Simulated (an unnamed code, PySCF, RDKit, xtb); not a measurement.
# [CHNSi2]+: a search for the lowest isomer

Given the formula [CHNSi2]+ (charge +1, odd number of electrons) and nothing else, which arrangement of the atoms is the most stable in the gas at 298.15 K, and what are its properties?

The funnel: GFN2-xTB relaxations, single points with a density functional, relaxations at B3LYP-D3(BJ)/def2-SVP, harmonic vibrations, and a last energy at a higher level. All values are calculated.

6 further runs of the same task are left out: 6 set aside as unsound or not needed.

### 1 Possible bonding patterns

A program enumerates the bonding patterns with one Lewis structure each (two rings at most, one unusual centre or charged pair), with their diastereomers. O–O, O–halogen and N–halogen bonds and N–N–N chains are not drawn. That gives 52 candidates.

c007 [C]#[N+][Si]#[SiH]; c011 [C]#[Si][Si]#[NH+]; c069 [N]=[Si]1C=[Si+]1; c091 N#[Si][C]=[SiH+]; c099 [CH]=[Si+][Si]#N; c114 [C]1=[Si]2[NH+]=[Si]12; c131 [N]=[Si]1[C+]=[SiH]1; c137 [Si]1=C2[SiH][N+]=12; c138 [Si]=[N+]1C=[Si]1; c149 C1=[Si]=[N+]=[Si]1; c193 C1=[N+]=[Si]=[Si]1; c215 [Si]1C2=[Si][N@H+]12; c217 [N]=[C+][SiH]=[Si]; c241 [Si]=C1[NH+]=[Si]1; c255 [CH]1[Si]2=[N+]=[Si]12; c283 N=[Si]1[C]=[Si+]1; c287 [N+]1=C2[SiH][Si]=12; c295 C1=[N+]2[Si]=[Si]12; c311 [NH+]1=C2[Si]=[Si]12; c317 [C]1=[N+]2[Si][Si@H]12; c321 N=C1[Si]=[Si+]1; c323 [Si]=[N+]1[C]=[SiH]1; c330 [Si]=[Si]1[CH+][N]1; c351 [C]=[NH+][Si]#[Si]; c352 [C]#[N+][SiH]=[Si]; c384 C#[N+][Si]#[Si]; c398 [N]=C[Si]#[Si+]; c451 [N]=[Si+]C=[Si]; c465 [C]#[Si][N+]#[SiH]; c490 [Si]=[Si]1[C]=[NH+]1; c527 [Si]#C[N+]#[SiH]; c550 [N]=C1[Si+]=[SiH]1; c573 [N]=[SiH]C#[Si+]; c577 N#C[Si]=[SiH+]; c600 [Si]=C[N+]#[Si]; c634 [Si]1[C@@H]2[Si]=[N+]12; c655 [C]1=[Si]=[N+]=[SiH]1; c667 [Si]=C1[N][SiH+]1; c690 [C+]1=[Si]2[N][Si@H]12; c700 [C]#[Si][NH+]=[Si]; and 12 more.

Candidates are built by distance geometry, with a force field where one applies, in up to four conformers (letters a to d). 16 starts with atoms placed at random are added, to find patterns that the rules miss.

### 2 Search with GFN2-xTB

All 120 starts are relaxed the same way. One of them, c846b (enumerated, embedded by distance geometry and MMFF94), in full:

Contents of start.xyz:

```xyz
5
c846b
C     -2.066116    -0.122700    -1.991321
N     -0.822151     0.624893    -2.498077
Si    -0.256215    -0.770208    -1.743392
Si    -0.317321     1.654883    -1.308862
H     -0.841618     0.579134    -3.414321
```

On the command line:

```
$ xtb start.xyz --gfn 2 --opt --chrg 1 --uhf 1
```

What it wrote, shortened:

```text
* xtb version 6.7.1
[...]
          :  # basis functions                  29          :
[...]
          :  # electrons                        17          :
[...]
          :  Hamiltonian                  GFN2-xTB          :
[...]
          :  net charge                          1          :
          :  unpaired electrons                  1          :
[...]
   *** convergence criteria satisfied after 20 iterations ***
[...]
   *** GEOMETRY OPTIMIZATION CONVERGED AFTER 36 ITERATIONS ***
[...]
   *** convergence criteria satisfied after 3 iterations ***
[...]
         ::                     SUMMARY                     ::
         :::::::::::::::::::::::::::::::::::::::::::::::::::::
         :: total energy              -8.471767967964 Eh    ::
         :: gradient norm              0.000614935995 Eh/a0 ::
         :: HOMO-LUMO gap              1.347778099245 eV    ::
         ::.................................................::
         :: SCC energy                -8.554514117571 Eh    ::
         :: -> isotropic ES            0.080912663403 Eh    ::
         :: -> anisotropic ES         -0.006470841261 Eh    ::
         :: -> anisotropic XC         -0.006399161779 Eh    ::
         :: -> dispersion             -0.003575751672 Eh    ::
         :: repulsion energy           0.082746149607 Eh    ::
         :: add. restraining           0.000000000000 Eh    ::
         :: total charge               1.000000000000 e     ::
         :::::::::::::::::::::::::::::::::::::::::::::::::::::
[...]
         9        1.0000           -0.4993688             -13.5885 (HOMO)
        10                         -0.4498389             -12.2407 (LUMO)
[...]
          | TOTAL ENERGY               -8.471767967964 Eh   |
          | GRADIENT NORM               0.000614935995 Eh/α |
          | HOMO-LUMO GAP               1.347778099245 eV   |
           -------------------------------------------------
[...]
```

### 3 What the search left

119 of the 120 relaxations converged; 90 ended on a minimum already found. 29 distinct structures remain, the lowest 22 here:

```csv
label,start,SMILES after,spin,energy (kcal/mol),note
c893a,drawn and random,[Si][CH][N][Si] ‡,doublet,0.0,bonds changed
c323a,drawn and random,[Si]#[N+]C#[SiH],doublet,12.3,bonds changed
c317a,drawn,[Si]#[N+]C#[SiH],doublet,12.4,bonds changed
c989b,drawn and random,C#[Si][N+]#[Si],doublet,16.6,
c527a,drawn,[Si]#C[N+]#[SiH],doublet,18.8,
c193b,drawn,[CH][N][Si][Si] ‡,doublet,19.5,bonds changed
c287a,drawn,[N]=[C+][SiH]=[Si],doublet,23.1,bonds changed
c317b,drawn,[N][C][SiH][Si] ‡,doublet,23.1,bonds changed
c938a,drawn,[C][N][SiH][Si] ‡,doublet,23.1,bonds changed
c550a,drawn and random,N#C[Si]=[SiH+],doublet,24.3,bonds changed
c401,random and drawn,[Si]=C1[NH+]=[Si]1,doublet,26.2,
c815a,drawn and random,[C][N][Si][SiH] ‡,doublet,26.6,bonds changed
c896a,drawn,[NH][C][Si][Si] ‡,doublet,30.9,
c974a,drawn,[NH+]#[Si]C#[Si],doublet,33.6,
c562,random,[NH+]#[Si]C#[Si],doublet,34.0,
c330a,drawn,[Si]=[Si]1[CH+][N]1,doublet,35.7,
c007a,drawn,[C][N][Si][SiH] ‡,doublet,40.7,
c667a,drawn,[Si]=C1[N][SiH+]1,doublet,45.2,
c451b,drawn,[N]=[Si+]C=[Si],doublet,47.6,
c351a,drawn,[Si]=[Si]1[C]=[NH+]1,doublet,48.5,bonds changed
c114a,drawn,[Si]1[C]2[Si][NH]12 ‡,doublet,52.4,bonds changed
c131a,drawn,N#[Si][C]=[SiH+],doublet,55.7,bonds changed
```

‡ marks the bonded skeleton alone, with all bonds drawn single: no Lewis structure was assigned that passes a check against the bond lengths.

GFN2-xTB has no spin polarisation, so it can't rank spin states and is rough for open shells.

### 4 Second filter: single points

A choice of the minima (the low ones first, few conformers of a pattern, up to a cap) and the lowest that fell apart get a single point at r2SCAN-D4/def2-SVP on the tight-binding geometry, and one at HF/STO-3G for comparison. The first, c893a:

Contents of input.yaml:

```yaml
basis:
  gaussian:
    orbitals: def2-SVP
crystal:
  periodic: [false, false, false]
  atoms:
    - {symbol: C, position_ang: [-1.192864, -0.060966, -2.139632]}
    - {symbol: N, position_ang: [-0.465377, 1.014052, -2.093238]}
    - {symbol: Si, position_ang: [-2.678992, -0.304055, -3.238923]}
    - {symbol: Si, position_ang: [0.520485, 2.301444, -1.933738]}
    - {symbol: H, position_ang: [-0.903116, -0.886023, -1.479987]}
total_charge: 1
magnetization:
  spin_polarized: true
  initial_magnetization: 1
hamiltonian:
  xc: {name: r2SCAN}
  dispersion: d4
scf:
  lower_state_search: "off"
output:
  orbitals: {seedname: orbitals}
```

On the command line:

```
$ dft run input.yaml --threads 1 --pin off --max-ram 2610MiB --events-out events.jsonl --progress --plain --runs-dir runs
```

What it wrote, shortened:

```text
Warning: RAYON_NUM_THREADS=1 ignored (pool sized by the plan → 1); use --threads N
Functional definition: r2SCAN
  name "r2SCAN"
[...]
780 factors; their error is unknown
[...]
mean field -18278.05829726 eV, -671.7062531116 hartree, gradient 2.7e-6 eV, S^2 0.755506; 0 other end points of the search recorded, 0 dependent functions left out
reference -18278.05830877 eV, -671.7062535344 hartree; 21, 20 occupied and 48, 49 virtual orbitals, 780 factors
Total energy: -18278.09046737 eV, -671.7074353413 hartree
Checks for a lower state left out: stability, starts, cluster_reference, orbital_swaps, neighbouring_geometries, increment
```

It took 8.7 s on 1 thread of Intel Xeon at 2.50GHz (Skylake/Cascade Lake), shared host; peak memory 0.11 GiB.

Relative energies in kcal/mol, each column from its lowest structure that stays in one piece:

```csv
label,SMILES,spin,GFN2-xTB,HF/STO-3G,r2SCAN-D4/def2-SVP
c893a,[Si][CH][N][Si] ‡,doublet,0.0,0.0,0.0
c401,[Si]=C1[NH+]=[Si]1,doublet,26.2,0.4,4.2
c317a,[Si]#[N+]C#[SiH],doublet,12.4,13.3,13.2
c527a,[Si]#C[N+]#[SiH],doublet,18.8,3.0,13.3
c323a,[Si]#[N+]C#[SiH],doublet,12.3,17.6,17.1
c193b,[CH][N][Si][Si] ‡,doublet,19.5,34.9,25.0
c287a,[N]=[C+][SiH]=[Si],doublet,23.1,27.3,34.3
c317b,[N][C][SiH][Si] ‡,doublet,23.1,26.8,34.4
c989b,C#[Si][N+]#[Si],doublet,16.6,53.5,34.6
c938a,[C][N][SiH][Si] ‡,doublet,23.1,27.9,37.3
c550a,N#C[Si]=[SiH+],doublet,24.3,37.5,43.9
c815a,[C][N][Si][SiH] ‡,doublet,26.6,37.0,51.8
```

‡ marks the bonded skeleton alone, with all bonds drawn single: no Lewis structure was assigned that passes a check against the bond lengths.

### 5 Patterns that tight binding lost

Some ordinary bonding patterns rearranged or fell apart under GFN2-xTB. Their starts are relaxed at r2SCAN-D4/def2-SVP instead (label ending in r). The first, c137ar:

Contents of input.yaml:

```yaml
crystal:
  periodic: [false, false, false]
  atoms:
    - {symbol: C, position_ang: [-0.700082, 0.177465, -3.219375]}
    - {symbol: N, position_ang: [-1.145060, 1.262137, -2.304993]}
    - {symbol: Si, position_ang: [-2.450304, 0.671067, -3.195718]}
    - {symbol: Si, position_ang: [-0.899576, -0.081691, -1.402014]}
    - {symbol: H, position_ang: [0.435040, 0.031696, -0.744192]}
basis:
  gaussian:
    orbitals: def2-SVP
total_charge: 1
output: {orbitals: {seedname: orbitals}}
hamiltonian:
  xc: {name: r2SCAN}
  dispersion: d4
relax:
  f_tol: 0.01
magnetization:
  spin_polarized: true
  initial_magnetization: 1
```

On the command line:

```
$ dft run input.yaml --threads 1 --pin off --max-ram 2610MiB --events-out events.jsonl --progress --plain --runs-dir runs
```

What it wrote, shortened:

```text
Warning: RAYON_NUM_THREADS=1 ignored (pool sized by the plan → 1); use --threads N
[...]
[... 2 set-up lines as earlier in the session ...]
[...]
780 factors; their error is unknown
[...]
mean field -18273.30954602 eV, -671.5317397222 hartree, gradient 1.6e-5 eV, S^2 1.092393; 10 other end points of the search recorded, 0 dependent functions left out
[...]
reference -18273.30955607 eV, -671.5317400914 hartree; 21, 20 occupied and 48, 49 virtual orbitals, 780 factors
[...]
Atom 0 at    -1.098230    -0.026499    -2.961329 Å, force    -0.000245     0.000371     0.000699 eV/Å
Atom 1 at    -1.616073     0.875850    -2.105587 Å, force     0.000180    -0.000318    -0.001044 eV/Å
Atom 2 at    -2.243076     1.225708    -3.791333 Å, force    -0.000328     0.000368    -0.000174 eV/Å
Atom 3 at    -0.544990    -0.321869    -1.217821 Å, force     0.000450    -0.000488     0.000472 eV/Å
Atom 4 at     0.742387     0.307483    -0.790222 Å, force    -0.000057     0.000067     0.000047 eV/Å
Dipole moment:     0.058998    -0.031337     0.071706 e Å
```

Run time: 3.1 min. Hardware: 1 thread of Intel Xeon at 2.50GHz (Skylake/Cascade Lake), shared host; peak memory 0.22 GiB.

Energies at r2SCAN-D4/def2-SVP after that relaxation, from the lowest structure of the screen (which was not relaxed at this level):

```csv
label,SMILES,spin,energy (kcal/mol)
c137ar,[Si]1[C]2[SiH][N]12 ‡,doublet,29.0
c149ar,[Si]1[C@@H]2[Si]=[N+]12,doublet,14.9
c193ar,[Si]=[N+]1C=[Si]1,doublet,-7.0
c287ar,[C]1[N][Si][SiH]1 ‡,doublet,16.0
```

‡ marks the bonded skeleton alone, with all bonds drawn single: no Lewis structure was assigned that passes a check against the bond lengths.

### 6 Refinement at B3LYP-D3(BJ)/def2-SVP

3 candidates are relaxed at B3LYP-D3(BJ)/def2-SVP (chosen among the lowest in one piece). The first, c193ar:

Contents of input.yaml:

```yaml
crystal:
  periodic: [false, false, false]
  atoms:
    - symbol: C
      position_ang: [1.024715, 0.878426, -0.252456]
    - symbol: N
      position_ang: [-0.247688, 1.266488, -0.304395]
    - symbol: Si
      position_ang: [-1.844965, 1.746153, -0.250091]
    - symbol: Si
      position_ang: [0.826053, 1.049670, -2.047681]
    - symbol: H
      position_ang: [1.583311, 0.652808, 0.664474]
basis:
  gaussian: {orbitals: def2-SVP}
total_charge: 1
magnetization: {spin_polarized: true, initial_magnetization: 1}
hamiltonian: {xc: {name: B3LYP}, dispersion: d3bj}
relax: {f_tol: 0.003}
```

On the command line:

```
$ dft run input.yaml --threads 1 --pin off --max-ram 2610MiB --events-out events.jsonl --progress --plain --runs-dir runs
```

What it wrote, shortened:

```text
Warning: RAYON_NUM_THREADS=1 ignored (pool sized by the plan → 1); use --threads N
[...]
Functional definition: B3LYP
  name "B3LYP"
[...]
724 factors; integrals over basis functions are off by at most 5.0e-4 eV
[...]
mean field -18282.43447871 eV, -671.8670748134 hartree, gradient 6.0e-5 eV, S^2 0.755698; 0 other end points of the search recorded, 0 dependent functions left out
[...]
Atom 0 at     1.010318     0.883629    -0.265465 Å, force     0.000170    -0.000039    -0.000086 eV/Å
Atom 1 at    -0.261040     1.272177    -0.331336 Å, force     0.001782    -0.000522    -0.000099 eV/Å
Atom 2 at    -1.849849     1.743738    -0.187224 Å, force    -0.002237     0.000653     0.000282 eV/Å
Atom 3 at     0.889510     1.031670    -2.067323 Å, force     0.000228    -0.000065    -0.000125 eV/Å
Atom 4 at     1.552487     0.662331     0.661199 Å, force     0.000058    -0.000026     0.000028 eV/Å
Dipole moment:    -0.012879     0.002420     0.023862 e Å
```

Run time: 1.8 min. Hardware: 1 thread of Intel Xeon at 2.50GHz (Skylake/Cascade Lake), shared host; peak memory 0.18 GiB.

Energy change by step (eV): 0.0000, -0.0026, -0.0055, -0.0048, -0.0076, -0.0075, -0.0083, -0.0083, -0.0083, -0.0083, -0.0083, -0.0083, -0.0083.

After the run. Bond lengths: C1–N2 1.331 Å, N2–Si3 1.664 Å, C1–Si4 1.812 Å, C1–H5 1.096 Å. Angles: C1–N2–Si3 172.2°, N2–C1–Si4 82.1°, N2–C1–H5 125.0°, Si4–C1–H5 152.9°. A long bond or contact: N2–Si4 2.096 Å.

### 7 Ranking at B3LYP-D3(BJ)/def2-SVP

```csv
label,spin,r2SCAN-D4/def2-SVP (kcal/mol),"B3LYP-D3(BJ)/def2-SVP, relaxed (kcal/mol)",time,note
c893a,doublet,0.0,0.0,2.3 min,same minimum as c193ar
c193ar,doublet,-7.0,0.0,1.8 min,
c401,doublet,4.2,7.5,80 s,
```

c893a: Bond lengths: C1–N2 1.331 Å, C1–Si3 1.812 Å, N2–Si4 1.664 Å, C1–H5 1.096 Å. Angles: C1–N2–Si4 172.2°, N2–C1–Si3 82.1°, N2–C1–H5 125.0°, Si3–C1–H5 152.9°. A long bond or contact: N2–Si3 2.097 Å.

c193ar: Bond lengths: C1–N2 1.331 Å, N2–Si3 1.664 Å, C1–Si4 1.812 Å, C1–H5 1.096 Å. Angles: C1–N2–Si3 172.2°, N2–C1–Si4 82.1°, N2–C1–H5 125.0°, Si4–C1–H5 152.9°. A long bond or contact: N2–Si4 2.096 Å.

c401: Bond lengths: C1–N2 1.328 Å, C1–Si3 1.768 Å, C1–Si4 1.997 Å, N2–Si4 1.764 Å, N2–H5 1.026 Å. Angles: C1–N2–Si4 79.1°, N2–C1–Si3 170.2°, N2–C1–Si4 60.1°, Si3–C1–Si4 129.6°, C1–Si4–N2 40.8°, C1–N2–H5 128.4°, Si4–N2–H5 152.5°.

### 8 Are they minima? Harmonic frequencies

The lowest few in one piece go on as finalists. Harmonic vibrations at B3LYP-D3(BJ)/def2-SVP test each finalist and give the zero-point energy and the thermal terms. The first, c193ar:

Contents of input.yaml:

```yaml
crystal:
  periodic: [false, false, false]
  atoms:
    - {symbol: C, position_ang: [1.010318, 0.883629, -0.265465]}
    - {symbol: N, position_ang: [-0.261040, 1.272177, -0.331336]}
    - {symbol: Si, position_ang: [-1.849849, 1.743738, -0.187224]}
    - {symbol: Si, position_ang: [0.889510, 1.031670, -2.067323]}
    - {symbol: H, position_ang: [1.552487, 0.662331, 0.661199]}
basis:
  gaussian:
    orbitals: def2-SVP
total_charge: 1
magnetization:
  spin_polarized: true
  initial_magnetization: 1
hamiltonian:
  xc: {name: B3LYP}
  dispersion: d3bj
scf:
  lower_state_search: off
phonons: {}
```

On the command line:

```
$ dft run input.yaml --threads 1 --pin off --max-ram 2610MiB --events-out events.jsonl --progress --plain --runs-dir runs
```

What it wrote, shortened:

```text
Warning: RAYON_NUM_THREADS=1 ignored (pool sized by the plan → 1); use --threads N
[... 2 set-up lines as earlier in the session ...]
[...]
724 factors; integrals over basis functions are off by at most 5.2e-4 eV
[...]
mean field -18282.44503441 eV, -671.8674627284 hartree, gradient 1.9e-6 eV, S^2 0.755259; 0 other end points of the search recorded, 0 dependent functions left out
[...]
Atom 3 at     0.889510     1.031670    -2.067323 Å, force     0.000247    -0.000070    -0.000149 eV/Å
Atom 4 at     1.552487     0.662331     0.661199 Å, force     0.000068    -0.000030     0.000020 eV/Å
Dipole moment:    -0.012878     0.002420     0.023863 e Å
Vibrations: 128.26 277.58 307.64 699.06 704.19 805.97 1149.33 1377.13 3188.67 cm⁻¹, zero-point energy 0.535477 eV
Checks for a lower state left out: stability, starts, cluster_reference, orbital_swaps, neighbouring_geometries, increment
```

Run time: 2.6 min. Hardware: 1 thread of Intel Xeon at 2.50GHz (Skylake/Cascade Lake), shared host; peak memory 0.15 GiB.

### 9 Thermal terms of the finalists

At 298.15 K and 1 atm, ideal gas, rigid rotor and harmonic oscillator:

```csv
label,SMILES,spin,point group,lowest mode (cm⁻¹),zero-point (kcal/mol),G − E (kcal/mol)
c193ar,[Si]=[N+]1C=[Si]1,doublet,Cs,128,12.3,-5.8
c401,[Si]=C1[NH+]=[Si]1,doublet,Cs,104,12.8,-5.4
```

### 10 Last filter: a higher level

Single points at CCSD(T)/def2-SVP + MP2/def2-TZVPP - MP2/def2-SVP on the refined geometries decide the order.

c193ar, CCSD(T)/def2-SVP:

input.yaml, as its differences from that of step 8:

```diff
@@ -15,7 +15,6 @@
   initial_magnetization: 1
-hamiltonian:
-  xc: {name: B3LYP}
-  dispersion: d3bj
+correlation:
+  method: ccsd_t
+  frozen_orbitals: {"N": 1, Si: 5, C: 1, H: 0}
 scf:
-  lower_state_search: off
-phonons: {}
+  omitted_lower_state_checks: [cluster_reference]
```

On the command line:

```
$ dft run input.yaml --threads 1 --pin off --max-ram 2610MiB --events-out events.jsonl --progress --plain --runs-dir runs
```

What it wrote, shortened:

```text
Warning: RAYON_NUM_THREADS=1 ignored (pool sized by the plan → 1); use --threads N
Functional definition: HF
  name "HF"
[...]
673 factors; integrals over basis functions are off by at most 1.1e-3 eV
[...]
mean field -18236.31895725 eV, -670.1723606580 hartree, gradient 1.7e-6 eV, S^2 0.817044; 6 other end points of the search recorded, 0 dependent functions left out
12 core orbitals not correlated: weight in the atoms' cores, before any rotation towards them, 1.000 or more for the frozen orbitals, at most 0.000 for the correlated occupied ones
reference -18236.31895725 eV, -670.1723606580 hartree; 9, 8 occupied and 48, 49 virtual orbitals, 673 factors
second order -11.20817529 eV of doubles, -0.00000000 eV of singles
cycle   1  -11.51643154 eV  change   -3.1e-1 eV  update   1.2e-1
[...]
cycle  14  -12.20386350 eV  change    6.0e-6 eV  update   8.3e-6
perturbative correction -0.58416551 eV, -0.0214676867 hartree
Total energy: -18249.10698627 eV, -670.6423120563 hartree
Checks for a lower state left out: cluster_reference
```

Run time: 19 s. Hardware: 1 thread of Intel Xeon at 2.50GHz (Skylake/Cascade Lake), shared host; peak memory 0.26 GiB.

### 11 c193ar at MP2/def2-TZVPP

input.yaml, as its differences from that of step 10:

```diff
@@ -9,12 +9,5 @@
 basis:
-  gaussian:
-    orbitals: def2-SVP
+  gaussian: {orbitals: def2-TZVPP}
 total_charge: 1
-magnetization:
-  spin_polarized: true
-  initial_magnetization: 1
-correlation:
-  method: ccsd_t
-  frozen_orbitals: {"N": 1, Si: 5, C: 1, H: 0}
-scf:
-  omitted_lower_state_checks: [cluster_reference]
+magnetization: {spin_polarized: true, initial_magnetization: 1}
+correlation: {method: mp2, frozen_orbitals: {"N": 1, Si: 5, C: 1, H: 0}}
```

On the command line:

```
$ dft run input.yaml --threads 1 --pin off --max-ram 2610MiB --events-out events.jsonl --progress --plain --runs-dir runs
```

What it wrote, shortened:

```text
Warning: RAYON_NUM_THREADS=1 ignored (pool sized by the plan → 1); use --threads N
[... 2 set-up lines as earlier in the session ...]
[...]
966 factors; integrals over basis functions are off by at most 1.3e-3 eV
[...]
mean field -18244.77113008 eV, -670.4829722805 hartree, gradient 2.7e-6 eV, S^2 0.827054; 6 other end points of the search recorded, 0 dependent functions left out
12 core orbitals not correlated: weight in the atoms' cores, before any rotation towards them, 1.000 or more for the frozen orbitals, at most 0.000 for the correlated occupied ones
reference -18244.77113008 eV, -670.4829722805 hartree; 9, 8 occupied and 139, 140 virtual orbitals, 966 factors
second order -13.68571250 eV of doubles, -0.00000000 eV of singles
Total energy: -18258.45684259 eV, -670.9859129385 hartree
```

Wall time 46 s (1 thread of Intel Xeon at 2.50GHz (Skylake/Cascade Lake), shared host); peak memory 0.35 GiB.

### 12 c401 at CCSD(T)/def2-SVP

Contents of input.yaml:

```yaml
crystal:
  periodic: [false, false, false]
  atoms:
    - {symbol: C, position_ang: [0.267750, 0.193782, -0.124670]}
    - {symbol: "N", position_ang: [-0.343488, -0.462824, 0.854783]}
    - {symbol: Si, position_ang: [0.883936, 1.287221, -1.369941]}
    - {symbol: Si, position_ang: [0.883030, -1.637645, 0.379647]}
    - {symbol: H, position_ang: [-1.134638, -0.155554, 1.430650]}
basis:
  gaussian:
    orbitals: def2-SVP
total_charge: 1
magnetization:
  spin_polarized: true
  initial_magnetization: 1
correlation:
  method: ccsd_t
  frozen_orbitals: {"N": 1, Si: 5, C: 1, H: 0}
scf:
  omitted_lower_state_checks: [cluster_reference]
```

On the command line:

```
$ dft run input.yaml --threads 1 --pin off --max-ram 2610MiB --events-out events.jsonl --progress --plain --runs-dir runs
```

What it wrote, shortened:

```text
Warning: RAYON_NUM_THREADS=1 ignored (pool sized by the plan → 1); use --threads N
[... 2 set-up lines as earlier in the session ...]
[...]
674 factors; integrals over basis functions are off by at most 6.9e-4 eV
[...]
mean field -18236.05373668 eV, -670.1626139818 hartree, gradient 1.9e-6 eV, S^2 0.777755; 6 other end points of the search recorded, 0 dependent functions left out
12 core orbitals not correlated: weight in the atoms' cores, before any rotation towards them, 1.000 or more for the frozen orbitals, at most 0.000 for the correlated occupied ones
reference -18236.05373668 eV, -670.1626139818 hartree; 9, 8 occupied and 48, 49 virtual orbitals, 674 factors
second order -11.22392822 eV of doubles, -0.00000000 eV of singles
cycle   1  -11.58506082 eV  change   -3.6e-1 eV  update   1.2e-1
[...]
cycle  12  -12.19031883 eV  change    6.1e-6 eV  update   1.7e-5
perturbative correction -0.56555206 eV, -0.0207836549 hartree
Total energy: -18248.80960757 eV, -670.6313835909 hartree
Checks for a lower state left out: cluster_reference
```

It took 18 s on 1 thread of Intel Xeon at 2.50GHz (Skylake/Cascade Lake), shared host; peak memory 0.25 GiB.

(Part 1 of 2 ends here.)
